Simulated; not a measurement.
# triplet C3H3F3O2: levels of theory compared

Aim: a comparison of 5 runs (UHF/STO-3G, UBLYP/6-31G*, UCAM-B3LYP/6-31G*, UPBE0/6-31G*, UB3LYP/6-31G*) of triplet C3H3F3O2. 

The calculation is run with an electronic-structure code.

64 further runs of the same task are left out: 64 set aside as unsound or not needed. Runs told in other sessions of the task aren't counted.

**1. Starting point**

The species is C3H3F3O2 (11 atoms), meant as a triplet with charge 0. As SMILES of the parent species, `COC(=O)C(F)(F)F`. The shape is that of a PBE0-D4/def2-TZVP optimisation. This is one conformer, not always the lowest. That shape belongs to the parent species and isn't relaxed for this state.

Bond lengths: C1–O2 1.430 Å, O2–C3 1.320 Å, C3–O4 1.193 Å, C3–C5 1.545 Å, C5–F6 1.334 Å, C5–F7 1.321 Å, C5–F8 1.333 Å, C1–H9 1.086 Å, C1–H10 1.090 Å, C1–H11 1.090 Å. Some angles: C1–O2–C3 115.3°, O2–C3–O4 127.1°, O2–C3–C5 109.6°, O4–C3–C5 123.3°, C3–C5–F6 110.4°, C3–C5–F7 110.4°, C3–C5–F8 110.6°, F6–C5–F7 108.6°, F6–C5–F8 108.2°, F7–C5–F8 108.6°.

**2. The energy at UHF/STO-3G (run 1)**

input.yaml reads:

```yaml
crystal:
  periodic: [false, false, false]
  atoms:
    - symbol: C
      position_ang: [0.987340, -1.388300, 0.800210]
    - symbol: O
      position_ang: [0.048370, -0.316560, 0.677640]
    - symbol: C
      position_ang: [-0.029210, 0.230460, -0.520820]
    - symbol: O
      position_ang: [0.592550, -0.074050, -1.492370]
    - symbol: C
      position_ang: [-1.073790, 1.368470, -0.504200]
    - symbol: F
      position_ang: [-0.719200, 2.313270, 0.367600]
    - symbol: F
      position_ang: [-1.175430, 1.917080, -1.701670]
    - symbol: F
      position_ang: [-2.270350, 0.900460, -0.147950]
    - symbol: H
      position_ang: [0.921890, -1.718460, 1.833240]
    - symbol: H
      position_ang: [1.992680, -1.035020, 0.570100]
    - symbol: H
      position_ang: [0.725140, -2.197350, 0.118230]
basis:
  gaussian: {orbitals: STO-3G}
magnetization: {spin_polarized: true, initial_magnetization: 2}
hamiltonian: {xc: hf}
accuracy: high
output: {orbitals: {seedname: orbitals}}
```

Run with:

```
$ dft run input.yaml --threads 1 --pin off --max-ram 3480MiB --events-out events.jsonl --progress --plain --runs-dir runs
```

Output:

```text
Warning: RAYON_NUM_THREADS=1 ignored (pool sized by the plan → 1); use --threads N
Functional definition: HF
  name "HF"
  exchange = exact_x
  correlation = 0
956 factors; integrals over basis functions are off by at most 1.4e-8 eV
mean field evaluation 1: about -15108.9793 eV, gradient 3.5e1 eV
mean field evaluation 2: about -15109.4260 eV, gradient 3.5e1 eV
mean field evaluation 4: about -15118.7576 eV, gradient 4.6e0 eV
mean field evaluation 8: about -15119.3609 eV, gradient 2.5e-1 eV
mean field evaluation 16: about -15118.9080 eV, gradient 1.2e0 eV
mean field evaluation 32: about -15118.3012 eV, gradient 7.4e-2 eV
mean field evaluation 64: about -15118.3007 eV, gradient 2.4e-2 eV
mean field -15119.36338511 eV, -555.6263561301 hartree, gradient 2.4e-8 eV, S^2 2.005158; 0 other end points of the search recorded, 0 dependent functions left out
reference -15119.36338511 eV, -555.6263561301 hartree; 33, 31 occupied and 10, 12 virtual orbitals, 956 factors
Total energy: -15119.36338511 eV, -555.6263561301 hartree
```

Run time: 4.2 s. Hardware: 1 thread of Arm Neoverse V1, shared host; peak memory 0.13 GiB.

**3. The energy at UBLYP/6-31G(d) (spherical functions) (run 2)**

input.yaml reads:

```yaml
crystal:
  periodic: [false, false, false]
  atoms:
    - {symbol: C, position_ang: [0.987340, -1.388300, 0.800210]}
    - {symbol: O, position_ang: [0.048370, -0.316560, 0.677640]}
    - {symbol: C, position_ang: [-0.029210, 0.230460, -0.520820]}
    - {symbol: O, position_ang: [0.592550, -0.074050, -1.492370]}
    - {symbol: C, position_ang: [-1.073790, 1.368470, -0.504200]}
    - {symbol: F, position_ang: [-0.719200, 2.313270, 0.367600]}
    - {symbol: F, position_ang: [-1.175430, 1.917080, -1.701670]}
    - {symbol: F, position_ang: [-2.270350, 0.900460, -0.147950]}
    - {symbol: H, position_ang: [0.921890, -1.718460, 1.833240]}
    - {symbol: H, position_ang: [1.992680, -1.035020, 0.570100]}
    - {symbol: H, position_ang: [0.725140, -2.197350, 0.118230]}
basis:
  gaussian:
    orbitals: 6-31G_st_-spherical.json
magnetization:
  spin_polarized: true
  initial_magnetization: 2
hamiltonian:
  xc: {name: BLYP}
accuracy: high
output: {orbitals: {seedname: orbitals}}
```

The basis set 6-31G* is read from a file made from the Basis Set Exchange's data (not shown).

Run with:

```
$ dft run input.yaml --threads 1 --pin off --max-ram 3480MiB --events-out events.jsonl --progress --plain --runs-dir runs
```

Output:

```text
Warning: RAYON_NUM_THREADS=1 ignored (pool sized by the plan → 1); use --threads N
Functional definition: BLYP
  name "BLYP"
  parameter beta = 0.0042
  parameter a = 0.04918
  parameter b = 0.132
  parameter c = 0.2533
  parameter d = 0.349
  exchange = b88_x(beta = beta)
  correlation = lyp_c(a = a, b = b, c = c, d = d)
2801 factors; integrals over basis functions are off by at most 9.4e-9 eV
mean field evaluation 1: about -15387.6342 eV, gradient 4.6e1 eV
mean field evaluation 2: about -15357.0915 eV, gradient 9.7e1 eV
mean field evaluation 4: about -15395.0897 eV, gradient 1.6e1 eV
mean field evaluation 8: about -15396.1478 eV, gradient 2.5e-1 eV
mean field evaluation 16: about -15396.1271 eV, gradient 5.1e-4 eV
mean field evaluation 32: about -15396.1271 eV, gradient 8.8e-8 eV
mean field -15396.12707876 eV, -565.7972342745 hartree, gradient 1.8e-8 eV, S^2 2.002850; 4 other end points of the search recorded, 0 dependent functions left out
reference -15396.12712162 eV, -565.7972358498 hartree; 33, 31 occupied and 85, 87 virtual orbitals, 2801 factors
Total energy: -15396.12712162 eV, -565.7972358498 hartree
```

Wall time 30 s (1 thread of Arm Neoverse V1, shared host); peak memory 0.47 GiB.

Runs 3 to 4 aren't shown in full; the table further down has their settings and results.

**4. A single-point energy at UB3LYP/6-31G(d) (Cartesian functions) (run 5)**

in.yaml reads:

```yaml
crystal:
  periodic: [false, false, false]
  atoms:
    - {symbol: C, position_ang: [0.987340, -1.388300, 0.800210]}
    - {symbol: O, position_ang: [0.048370, -0.316560, 0.677640]}
    - {symbol: C, position_ang: [-0.029210, 0.230460, -0.520820]}
    - {symbol: O, position_ang: [0.592550, -0.074050, -1.492370]}
    - {symbol: C, position_ang: [-1.073790, 1.368470, -0.504200]}
    - {symbol: F, position_ang: [-0.719200, 2.313270, 0.367600]}
    - {symbol: F, position_ang: [-1.175430, 1.917080, -1.701670]}
    - {symbol: F, position_ang: [-2.270350, 0.900460, -0.147950]}
    - {symbol: H, position_ang: [0.921890, -1.718460, 1.833240]}
    - {symbol: H, position_ang: [1.992680, -1.035020, 0.570100]}
    - {symbol: H, position_ang: [0.725140, -2.197350, 0.118230]}
basis:
  gaussian:
    orbitals: "6-31G*"
magnetization:
  spin_polarized: true
  initial_magnetization: 2
hamiltonian:
  xc: {name: B3LYP}
accuracy: high
output:
  orbitals: {seedname: orbitals}
```

Run with:

```
$ dft run in.yaml --threads 1 --pin off --max-ram 3480MiB --events-out events.jsonl --progress --plain --runs-dir runs
```

Output:

```text
Warning: RAYON_NUM_THREADS=1 ignored (pool sized by the plan → 1); use --threads N
Functional definition: B3LYP
  name "B3LYP"
  parameter a0 = 0.2
  parameter ax = 0.72
  parameter ac = 0.81
  exchange = (1 - a0 - ax)*slater_x + ax*b88_x + a0*exact_x
  correlation = (1 - ac)*vwn_rpa_c + ac*lyp_c
2849 factors; integrals over basis functions are off by at most 6.8e-9 eV
mean field evaluation 1: about -15392.1895 eV, gradient 4.1e1 eV
mean field evaluation 2: about -15382.3061 eV, gradient 6.7e1 eV
mean field evaluation 4: about -15398.5511 eV, gradient 7.1e0 eV
mean field evaluation 8: about -15398.8871 eV, gradient 9.5e-1 eV
mean field evaluation 16: about -15398.8928 eV, gradient 3.3e-3 eV
mean field evaluation 32: about -15398.8928 eV, gradient 1.1e-6 eV
mean field -15398.89277372 eV, -565.8988716897 hartree, gradient 6.1e-8 eV, S^2 2.004976; 2 other end points of the search recorded, 0 dependent functions left out
reference -15398.89280465 eV, -565.8988728266 hartree; 33, 31 occupied and 93, 95 virtual orbitals, 2849 factors
Total energy: -15398.89280465 eV, -565.8988728266 hartree
```

It took 49 s on 1 thread of Arm Neoverse V1, shared host; peak memory 0.77 GiB.

**5. All runs side by side**

```
run                                    level  Cartesian functions  energy (Eh)  HOMO energy (eV)   ⟨S²⟩  wall time
  1                               UHF/STO-3G                   no  -555.626356             -5.20  2.005      4.2 s
  2       UBLYP/6-31G* (spherical functions)                   no  -565.797236             -1.57  2.003       30 s
  3  UCAM-B3LYP/6-31G* (spherical functions)                   no  -565.721218             -4.82  2.005       53 s
  4       UPBE0/6-31G* (spherical functions)                   no  -565.332350             -3.42  2.006       48 s
  5      UB3LYP/6-31G* (Cartesian functions)                  yes  -565.898873             -3.10  2.005       49 s
```

**6. What came out**

| quantity | value |
| --- | --- |
| run 5: total energy | -565.89887 Eh |
| run 5: HOMO energy (highest over α and β) | -3.10 eV |
| run 5: ⟨S²⟩ | 2.005 |

Totals of different functionals can't be ranked against each other. In run 1 the basis is minimal, so the values are rough. All runs together took 3.1 min, the longest 53 s.
